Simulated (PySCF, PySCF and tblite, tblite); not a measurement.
**C6H10NS+: a path driven as pyramidal inversion, and NMR exchange**

Aim: the barrier and rate of pyramidal inversion in C6H10NS+ (`C[C@@H]1[C@H](C#N)C[S@+]1C`), and what it does to NMR lines.

Programs: PySCF 2.14.0 with density-fitted response routines of our own, and tblite 0.8.0. All values are computed, except where a source is named. Atoms count from 0 throughout.

### 1 The starting structure

18 atoms, charge 1, multiplicity 1; geometry from: force field or distance geometry start.

Bonds of the start (Å): C0–C1 1.52, C0–H10 1.09, C0–H8 1.10, C0–H9 1.10, C1–C2 1.57, C1–H11 1.09, C1–S6 1.87, C2–C3 1.45, C2–C5 1.54, C2–H12 1.10, C3–N4 1.17, C5–H13 1.10, C5–H14 1.10, C5–S6 1.86, C7–H15 1.09, C7–H16 1.09, C7–H17 1.09, S6–C7 1.81.

### 2 GFN2-xTB relaxation, start minimum

The job: settings as JSON, then the geometry in Å.

```
{"job": {"xc": "GFN2-xTB", "basis": "xTB", "kind": "relax"}, "charge": 1, "multiplicity": 1}
C     -0.436400     1.505200     0.511100
C     -0.315700     0.674600    -0.757100
C     -1.080700    -0.687300    -0.877300
C     -2.324500    -0.772500    -0.140600
N     -3.310500    -0.858100     0.482700
C      0.077600    -1.521800    -0.302700
S      1.272900    -0.284500    -1.022600
C      2.127900     0.072800     0.534600
H     -1.411500     2.011900     0.523000
H     -0.394400     0.911700     1.432100
H      0.317200     2.288000     0.548300
H     -0.509300     1.319400    -1.608000
H     -1.274200    -0.932300    -1.928500
H      0.176300    -2.523000    -0.736200
H      0.094200    -1.611900     0.792300
H      2.999800    -0.577100     0.593700
H      2.463600     1.109700     0.522400
H      1.518700    -0.118700     1.421100
```

The run is started by

```
OMP_NUM_THREADS=1 python ens_run.py task.json out
```

One launch serves the whole session.

Log:

```text
step      E/eV     max force
  0    -642.15491    3.536
  1    -641.89869   12.400
  2    -642.30429    0.888
  3    -642.33382    0.546
  4    -642.36574    0.298
  5    -642.37280    0.287
  6    -642.39478    0.310
  7    -642.40439    0.331
  8    -642.41959    0.326
  9    -642.43071    0.244
 10    -642.43929    0.173
 11    -642.44387    0.137
 12    -642.44728    0.118
 13    -642.45041    0.121
 14    -642.45324    0.109
 15    -642.45578    0.121
 16    -642.45818    0.104
 17    -642.46038    0.097
 18    -642.46228    0.095
 19    -642.46394    0.113
 20    -642.46552    0.122
 21    -642.46697    0.085
 22    -642.46810    0.083
 23    -642.46911    0.079
 24    -642.47030    0.106
 25    -642.47165    0.107
 26    -642.47281    0.068
 27    -642.47358    0.060
 28    -642.47414    0.053
 29    -642.47472    0.075
 30    -642.47532    0.064
 31    -642.47586    0.049
 32    -642.47635    0.051
 33    -642.47690    0.051
 34    -642.47757    0.063
 35    -642.47829    0.066
 36    -642.47901    0.062
 37    -642.47985    0.059
 38    -642.48099    0.075
 39    -642.48240    0.105
 40    -642.48369    0.095
 41    -642.48472    0.084
 42    -642.48566    0.068
 43    -642.48668    0.085
 44    -642.48779    0.094
 45    -642.48880    0.074
 46    -642.48965    0.070
 47    -642.49051    0.072
 48    -642.49159    0.100
 49    -642.49294    0.108
 50    -642.49447    0.113
 51    -642.49599    0.220
 52    -642.49721    0.186
 53    -642.49899    0.099
 54    -642.50073    0.074
 55    -642.50199    0.075
 56    -642.50365    0.143
 57    -642.50519    0.228
 58    -642.50710    0.098
 59    -642.50852    0.107
 60    -642.50979    0.139
 61    -642.51052    0.135
 62    -642.51224    0.168
 63    -642.51349    0.144
 64    -642.51537    0.170
 65    -642.51621    0.078
 66    -642.51821    0.098
 67    -642.52012    0.095
 68    -642.52130    0.081
 69    -642.52249    0.172
 70    -642.52420    0.120
 71    -642.52547    0.096
 72    -642.52679    0.103
 73    -642.52833    0.111
 74    -642.53005    0.133
 75    -642.53245    0.203
 76    -642.53529    0.206
 77    -642.53375    0.827
 78    -642.54194    0.166
 79    -642.54616    0.139
 80    -642.55724    0.369
 81    -642.56263    0.281
 82    -642.57032    0.162
 83    -642.56980    0.856
 84    -642.57275    0.561
 85    -642.57654    0.462
 86    -642.57826    0.128
 87    -642.57887    0.083
 88    -642.57968    0.100
 89    -642.58081    0.060
 90    -642.58144    0.069
 91    -642.58239    0.063
 92    -642.58325    0.080
 93    -642.58420    0.076
 94    -642.58535    0.091
 95    -642.58705    0.118
 96    -642.58948    0.141
 97    -642.59261    0.224
 98    -642.59604    0.227
 99    -642.60031    0.247
100    -642.60470    0.208
101    -642.60815    0.254
102    -642.61004    0.258
103    -642.61390    0.170
104    -642.61542    0.142
105    -642.61775    0.075
106    -642.61858    0.071
107    -642.61929    0.054
108    -642.61966    0.051
109    -642.62016    0.044
110    -642.62057    0.044
111    -642.62094    0.061
112    -642.62124    0.065
113    -642.62157    0.052
114    -642.62188    0.051
115    -642.62218    0.036
116    -642.62238    0.045
117    -642.62253    0.047
118    -642.62267    0.041
119    -642.62284    0.030
120    -642.62294    0.017
121    -642.62300    0.017
122    -642.62304    0.016
123    -642.62310    0.015
124    -642.62315    0.011
125    -642.62318    0.011
126    -642.62319    0.011
127    -642.62320    0.010
128    -642.62321    0.007
129    -642.62322    0.006
130    -642.62322    0.007
131    -642.62322    0.007
132    -642.62323    0.007
133    -642.62324    0.007
134    -642.62325    0.008
135    -642.62327    0.009
136    -642.62328    0.010
137    -642.62330    0.010
138    -642.62332    0.011
139    -642.62334    0.011
140    -642.62335    0.011
141    -642.62337    0.009
142    -642.62338    0.006
143    -642.62339    0.005
144    -642.62339    0.004
145    -642.62339    0.003
146    -642.62339    0.003
147    -642.62339    0.003
148    -642.62340    0.002
```

Relaxing gained 0.468 eV and moved the atoms by 0.90 Å on average (rms).

### 3 Relaxed scan, inversion

The job: settings as JSON, then the geometry in Å.

```
{"job": {"xc": "GFN2-xTB", "basis": "xTB", "coordinate": [["t", [1, 5, 7, 6], 0.3333333333333333], ["t", [5, 7, 1, 6], 0.3333333333333333], ["t", [7, 1, 5, 6], 0.3333333333333333]], "kind": "drive"}, "charge": 1, "multiplicity": 1}
C     -0.554227     1.838256     0.060895
C     -0.287531     0.686060    -0.866711
C     -1.021927    -0.655769    -0.646611
C     -1.512032    -0.817176     0.706155
N     -1.849713    -0.946062     1.788235
C      0.205430    -1.543040    -0.914572
S      1.387725    -0.147878    -0.748941
C      1.718078    -0.178405     1.024943
H     -1.569011     2.196031    -0.112380
H     -0.481826     1.559816     1.109337
H      0.126455     2.662027    -0.142055
H     -0.362967     1.001615    -1.909013
H     -1.859135    -0.819324    -1.331415
H      0.244863    -1.933207    -1.929664
H      0.386744    -2.346146    -0.203518
H      2.504803    -0.910543     1.192094
H      2.083992     0.802513     1.317466
H      0.831518    -0.442450     1.594099
```

Log:

```text
point  coordinate     E/eV
  0    -45.400     -642.42394
  1    -32.600     -641.81336
  2    -18.000     -641.19943
  3     -1.000     -640.77303
  4     18.000     -641.21735
  5     32.200     -641.82490
  6     44.200     -642.34369
  7     52.100     -642.51673
```

The highest point is number 3, 38.1 kcal/mol above the first.

### 4 Nudged elastic band, leg 1

The job, as its differences from that of step 3:

```diff
@@ -1,2 +1,2 @@
-{"job": {"xc": "GFN2-xTB", "basis": "xTB", "coordinate": [["t", [1, 5, 7, 6], 0.3333333333333333], ["t", [5, 7, 1, 6], 0.3333333333333333], ["t", [7, 1, 5, 6], 0.3333333333333333]], "kind": "drive"}, "charge": 1, "multiplicity": 1}
+{"job": {"xc": "GFN2-xTB", "basis": "xTB", "kind": "neb"}, "charge": 1, "multiplicity": 1}
 C     -0.554227     1.838256     0.060895
```

Log:

```text
image   E - E0 / eV
  0       0.0000
  1       0.1043
  2       0.2039
  3       1.6114
  4       0.3294
  5       0.1100
  6       0.0874
```

The run did not converge, so its numbers are no properties of the molecule.

### 5 Saddle search, leg 1

The job: settings as JSON, then the geometry in Å.

```
{"job": {"xc": "GFN2-xTB", "basis": "xTB", "kind": "saddle"}, "charge": 1, "multiplicity": 1}
C     -1.110214     1.761376     0.281375
C     -0.453248     0.823387    -0.653090
C     -1.061875    -0.577835    -0.852590
C     -2.330299    -0.728198    -0.161091
N     -3.313470    -0.857449     0.400185
C      0.006354    -1.526675    -0.262103
S      1.131320    -0.115247     0.068322
C      2.835626    -0.252173     0.795346
H     -2.014972     2.135004    -0.208982
H     -1.411132     1.283615     1.212129
H     -0.479587     2.623803     0.487848
H     -0.081398     1.295707    -1.560280
H     -1.223429    -0.771527    -1.918621
H      0.428534    -2.238614    -0.968000
H     -0.313672    -2.036574     0.646535
H      3.261201    -1.139704     0.337554
H      3.357208     0.645146     0.478703
H      2.773054    -0.324043     1.876759
```

Log:

```text
step      E/eV     max force
  0    -640.77303   0.6033
  1    -640.76824   0.1880
  2    -640.76922   0.1349
  3    -640.76984   0.2245
  4    -640.77029   0.2314
  5    -640.77265   0.2728
  6    -640.77540   0.0828
  7    -640.77600   0.1156
  8    -640.77579   0.2240
  9    -640.77657   0.0352
 10    -640.77674   0.0651
 11    -640.77729   0.0525
 12    -640.77763   0.0448
 13    -640.77783   0.0368
 14    -640.77798   0.0279
 15    -640.77263   0.3658
 16    -640.77821   0.0257
 17    -640.77835   0.0365
 18    -640.77827   0.0371
 19    -640.77841   0.0017
lowest wavenumbers (cm-1): -610.6 30.8 65.6 75.3 151.0 207.6
```

Point group C1; 1 imaginary mode, 611i cm⁻¹, carried by S6, C7, C1. Steps downhill from it reached both ends.

### 6 Shieldings, start: PBE0/pcSseg-1

The job: settings as JSON, then the geometry in Å.

```
{"job": {"kind": "nmr", "xc": "PBE0", "basis": "pcSseg-1", "pop": false}, "charge": 1, "multiplicity": 1}
C     -0.554227     1.838256     0.060895
C     -0.287531     0.686060    -0.866711
C     -1.021927    -0.655769    -0.646611
C     -1.512032    -0.817176     0.706155
N     -1.849713    -0.946062     1.788235
C      0.205430    -1.543040    -0.914572
S      1.387725    -0.147878    -0.748941
C      1.718078    -0.178405     1.024943
H     -1.569011     2.196031    -0.112380
H     -0.481826     1.559816     1.109337
H      0.126455     2.662027    -0.142055
H     -0.362967     1.001615    -1.909013
H     -1.859135    -0.819324    -1.331415
H      0.244863    -1.933207    -1.929664
H      0.386744    -2.346146    -0.203518
H      2.504803    -0.910543     1.192094
H      2.083992     0.802513     1.317466
H      0.831518    -0.442450     1.594099
```

Log:

```text
coarse grid: 15408 points
cycle   1  E = -686.6154595930  dE =  1.378e+00  |g| = 5.614e-01  |ddm| = 3.859e+00
cycle   2  E = -686.4137680189  dE =  2.017e-01  |g| = 1.105e+00  |ddm| = 1.620e+00
cycle   3  E = -686.6917444246  dE = -2.780e-01  |g| = 1.711e-01  |ddm| = 1.037e+00
cycle   4  E = -686.6978488529  dE = -6.104e-03  |g| = 5.276e-02  |ddm| = 1.805e-01
cycle   5  E = -686.6984798522  dE = -6.310e-04  |g| = 7.899e-03  |ddm| = 5.636e-02
cycle   6  E = -686.6984939553  dE = -1.410e-05  |g| = 2.541e-03  |ddm| = 9.747e-03
cycle   7  E = -686.6984954442  dE = -1.489e-06  |g| = 5.682e-04  |ddm| = 2.272e-03
final grid: 143712 points
cycle   8  E = -686.7491184115  dE = -5.209e-05  |g| = 9.566e-03  |ddm| = 4.513e-02
cycle   9  E = -686.7491058010  dE =  1.261e-05  |g| = 1.194e-02  |ddm| = 1.775e-02
cycle  10  E = -686.7491408779  dE = -3.508e-05  |g| = 1.053e-03  |ddm| = 1.056e-02
cycle  11  E = -686.7491411425  dE = -2.646e-07  |g| = 2.948e-04  |ddm| = 1.213e-03
cycle  12  E = -686.7491411591  dE = -1.667e-08  |g| = 1.425e-04  |ddm| = 3.391e-04
cycle  13  E = -686.7491411625  dE = -3.399e-09  |g| = 8.224e-05  |ddm| = 1.448e-04
cycle  14  E = -686.7491411640  dE = -1.423e-09  |g| = 1.018e-05  |ddm| = 6.362e-05
cycle  15  E = -686.7491411640  dE = -2.410e-11  |g| = 2.616e-06  |ddm| = 1.162e-05
converged SCF energy = -686.7491411640

GIAO shielding tensors (ppm)
atom      isotropic    diamagn.    paramagn.     s11        s22        s33       span
  0 C      170.632     246.997     -76.364    154.722    169.076    188.100     33.377
  1 C      126.728     256.204    -129.476     82.772    133.663    163.750     80.978
  2 C      152.488     255.145    -102.657    132.238    148.699    176.528     44.290
  3 C       66.173     264.257    -198.084    -50.976    -41.889    291.385    342.361
  4 N      -67.051     336.804    -403.856   -242.372   -222.605    263.823    506.196
  5 C      144.219     254.593    -110.374    121.791    144.030    166.837     45.046
  6 S      386.541    1056.523    -669.982    301.079    337.290    521.253    220.174
  7 C      161.849     254.694     -92.845    143.786    158.020    183.742     39.957
  8 H       29.527      27.835       1.692     25.125     25.712     37.742     12.617
  9 H       29.162      30.594      -1.432     25.564     29.175     32.746      7.182
 10 H       30.032      28.367       1.666     25.487     26.702     37.909     12.422
 11 H       26.741      31.767      -5.026     23.415     26.141     30.667      7.252
 12 H       27.807      29.490      -1.683     22.639     26.479     34.303     11.664
 13 H       27.262      29.738      -2.476     23.856     24.705     33.226      9.370
 14 H       28.266      29.744      -1.478     25.225     25.547     34.026      8.801
 15 H       28.369      28.000       0.369     23.810     24.996     36.302     12.492
 16 H       28.678      29.282      -0.603     23.963     25.857     36.215     12.253
 17 H       27.425      31.880      -4.456     21.391     27.620     33.263     11.873
```

Wall time 27 s (1 thread of Arm Neoverse V2, shared host); peak memory 0.99 GiB.

Key values: HOMO -13.60 eV, LUMO -6.22 eV.

[end of part 1 of 3]
